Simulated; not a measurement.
# C3H3NS (SMILES c1cscn1): HF/3-21G

Aim: the electronic atomisation energy of C3H3NS at HF/3-21G, from 5 runs. 

Program for the calculation: unnamed code.

74 further runs of the same task are left out: 74 set aside as unsound or not needed.

## Step 1: Starting point

C3H3NS: 8 atoms, total charge 0, spin state singlet. As SMILES, `c1cscn1`. Geometry: relaxed at PBE0-D4/def2-TZVP.

Bond lengths: C1–C2 1.361 Å, C2–S3 1.704 Å, S3–C4 1.716 Å, C1–N5 1.363 Å, C4–N5 1.296 Å, C1–H6 1.082 Å, C2–H7 1.079 Å, C4–H8 1.082 Å. Some angles: C1–C2–S3 109.5°, C2–C1–N5 115.8°, C2–S3–C4 89.4°, S3–C4–N5 115.0°, C1–N5–C4 110.4°, C1–C2–H7 128.7°, S3–C2–H7 121.8°, C2–C1–H6 124.8°, N5–C1–H6 119.4°, S3–C4–H8 121.0°.

## Step 2: The energy at HF/3-21G

molecule.yaml reads:

```yaml
crystal:
  periodic: [false, false, false]
  atoms:
    - {symbol: C, position_ang: [-0.315900, 0.794600, 0.466600]}
    - {symbol: C, position_ang: [0.996500, 0.480400, 0.288700]}
    - {symbol: S, position_ang: [1.117900, -0.982000, -0.578300]}
    - {symbol: C, position_ang: [-0.594400, -1.067400, -0.640100]}
    - {symbol: "N", position_ang: [-1.212700, -0.085900, -0.061700]}
    - {symbol: H, position_ang: [-0.675700, 1.673200, 0.985500]}
    - {symbol: H, position_ang: [1.870300, 1.021500, 0.615600]}
    - {symbol: H, position_ang: [-1.093800, -1.891400, -1.132100]}
basis:
  gaussian: {orbitals: 3-21G.json}
hamiltonian: {xc: hf}
output: {orbitals: {seedname: orbitals}}
accuracy: high
total_charge: 0
```

The basis set 3-21G is read from a file made from the Basis Set Exchange's data (not shown).

The run is started by

```console
$ dft run molecule.yaml --threads 1 --pin off --max-ram 3480MiB --events-out events.jsonl --progress --plain --runs-dir runs
```

Output:

```text
Warning: RAYON_NUM_THREADS=1 ignored (pool sized by the plan → 1); use --threads N
Functional definition: HF
  name "HF"
  exchange = exact_x
  correlation = 0
1364 factors; integrals over basis functions are off by at most 3.9e-9 eV
mean field evaluation 1: about -15354.5891 eV, gradient 2.5e1 eV
mean field evaluation 2: about -15355.0881 eV, gradient 2.5e1 eV
mean field evaluation 4: about -15356.9011 eV, gradient 3.6e0 eV
mean field evaluation 8: about -15356.9621 eV, gradient 1.5e-1 eV
mean field evaluation 16: about -15356.9623 eV, gradient 1.5e-8 eV
mean field -15356.96230835 eV, -564.3579555090 hartree, gradient 1.5e-8 eV, S^2 0.000000; 0 other end points of the search recorded, 0 dependent functions left out
reference -15356.96230835 eV, -564.3579555090 hartree; 22, 22 occupied and 33, 33 virtual orbitals, 1364 factors
Total energy: -15356.96230835 eV, -564.3579555090 hartree
```

Wall time 0.86 s (1 thread of Arm Neoverse V1, shared host); peak memory 0.13 GiB.

## Step 3: The C atom, same level

job.yaml reads:

```yaml
crystal:
  periodic: [false, false, false]
  atoms:
    - {symbol: C, position_ang: [0.000000, 0.000000, 0.000000]}
basis:
  gaussian:
    orbitals: 3-21G.json
magnetization:
  spin_polarized: true
  initial_magnetization: 2
hamiltonian:
  xc: hf
accuracy: high
```

The basis set 3-21G is read from a file made from the Basis Set Exchange's data (not shown).

Run the same way, it converges to -37.48107 Eh (log not shown).

## Step 4: The H atom, same level

input.yaml reads:

```yaml
crystal:
  periodic: [false, false, false]
  atoms:
    - symbol: H
      position_ang: [0.000000, 0.000000, 0.000000]
basis:
  gaussian: {orbitals: 3-21G.json}
magnetization: {spin_polarized: true, initial_magnetization: 1}
hamiltonian: {xc: hf}
accuracy: high
```

The basis set 3-21G is read from a file made from the Basis Set Exchange's data (not shown).

Run the same way, it converges to -0.49620 Eh (log not shown).

## Step 5: The N atom, same level

molecule.yaml reads:

```yaml
crystal:
  periodic: [false, false, false]
  atoms:
    - {symbol: N, position_ang: [0.000000, 0.000000, 0.000000]}
basis:
  gaussian:
    orbitals: 3-21G.json
magnetization:
  spin_polarized: true
  initial_magnetization: 3
hamiltonian:
  xc: hf
accuracy: high
```

The basis set 3-21G is read from a file made from the Basis Set Exchange's data (not shown).

The run is started by

```console
$ dft run molecule.yaml --threads 1 --pin off --max-ram 3480MiB --events-out events.jsonl --progress --plain --runs-dir runs
```

Output:

```text
Warning: RAYON_NUM_THREADS=1 ignored (pool sized by the plan → 1); use --threads N
Functional definition: HF
  name "HF"
  exchange = exact_x
  correlation = 0
42 factors; integrals over basis functions are off by at most 1.8e-9 eV
mean field evaluation 1: about -1472.2003 eV, gradient 4.6e0 eV
mean field evaluation 2: about -1472.2017 eV, gradient 4.6e0 eV
mean field evaluation 4: about -1472.2826 eV, gradient 9.3e-2 eV
mean field evaluation 8: about -1472.2827 eV, gradient 6.7e-6 eV
mean field -1472.28267610 eV, -54.1053903978 hartree, gradient 2.8e-8 eV, S^2 3.751604; 0 other end points of the search recorded, 0 dependent functions left out
reference -1472.28267610 eV, -54.1053903978 hartree; 5, 2 occupied and 4, 7 virtual orbitals, 42 factors
Total energy: -1472.28267610 eV, -54.1053903978 hartree
```

It took 0.04 s on 1 thread of Arm Neoverse V1, shared host.

## Step 6: The S atom, same level

molecule.yaml reads:

```yaml
crystal:
  periodic: [false, false, false]
  atoms:
    - {symbol: S, position_ang: [0.000000, 0.000000, 0.000000]}
basis:
  gaussian:
    orbitals: 3-21G.json
hamiltonian:
  xc: hf
accuracy: high
magnetization:
  spin_polarized: true
  initial_magnetization: 2
```

The basis set 3-21G is read from a file made from the Basis Set Exchange's data (not shown).

The run is started by

```console
$ dft run molecule.yaml --threads 1 --pin off --max-ram 3480MiB --events-out events.jsonl --progress --plain --runs-dir runs
```

Output:

```text
Warning: RAYON_NUM_THREADS=1 ignored (pool sized by the plan → 1); use --threads N
Functional definition: HF
  name "HF"
  exchange = exact_x
  correlation = 0
78 factors; integrals over basis functions are off by at most 2.3e-9 eV
mean field evaluation 1: about -10763.4184 eV, gradient 2.8e0 eV
mean field evaluation 2: about -10763.4282 eV, gradient 2.8e0 eV
mean field evaluation 4: about -10763.4987 eV, gradient 3.0e-1 eV
mean field evaluation 8: about -10763.5002 eV, gradient 1.1e-2 eV
mean field evaluation 16: about -10763.5002 eV, gradient 4.3e-8 eV
mean field evaluation 32: about -10763.4924 eV, gradient 8.6e-1 eV
mean field -10763.50017128 eV, -395.5513355319 hartree, gradient 4.3e-8 eV, S^2 2.000776; 0 other end points of the search recorded, 0 dependent functions left out
reference -10763.50017128 eV, -395.5513355319 hartree; 9, 7 occupied and 4, 6 virtual orbitals, 78 factors
Total energy: -10763.50017128 eV, -395.5513355319 hartree
```

It took 0.06 s on 1 thread of Arm Neoverse V1, shared host.

## Step 7: Outcome

At HF/3-21G:

```
                     quantity          value
       molecule: total energy  -564.35796 Eh
        molecule: HOMO energy       -9.71 eV
        molecule: LUMO energy        3.11 eV
      molecule: HOMO–LUMO gap       12.82 eV
         C atom: total energy   -37.48107 Eh
                 C atom: ⟨S²⟩          2.001
         H atom: total energy    -0.49620 Eh
                 H atom: ⟨S²⟩          0.750
         N atom: total energy   -54.10539 Eh
                 N atom: ⟨S²⟩          3.752
         S atom: total energy  -395.55134 Eh
                 S atom: ⟨S²⟩          2.001
electronic atomisation energy      20.937 eV
```

What this shows: Taking the molecule apart into free atoms costs 20.94 eV (483 kcal/mol), before zero-point energy and without spin-orbit coupling. Hartree–Fock lacks the correlation of the bonding pairs, which as a rule makes this value much too low; in minimal bases other errors can mask that. The basis has no polarisation functions, which makes bonds too weak.
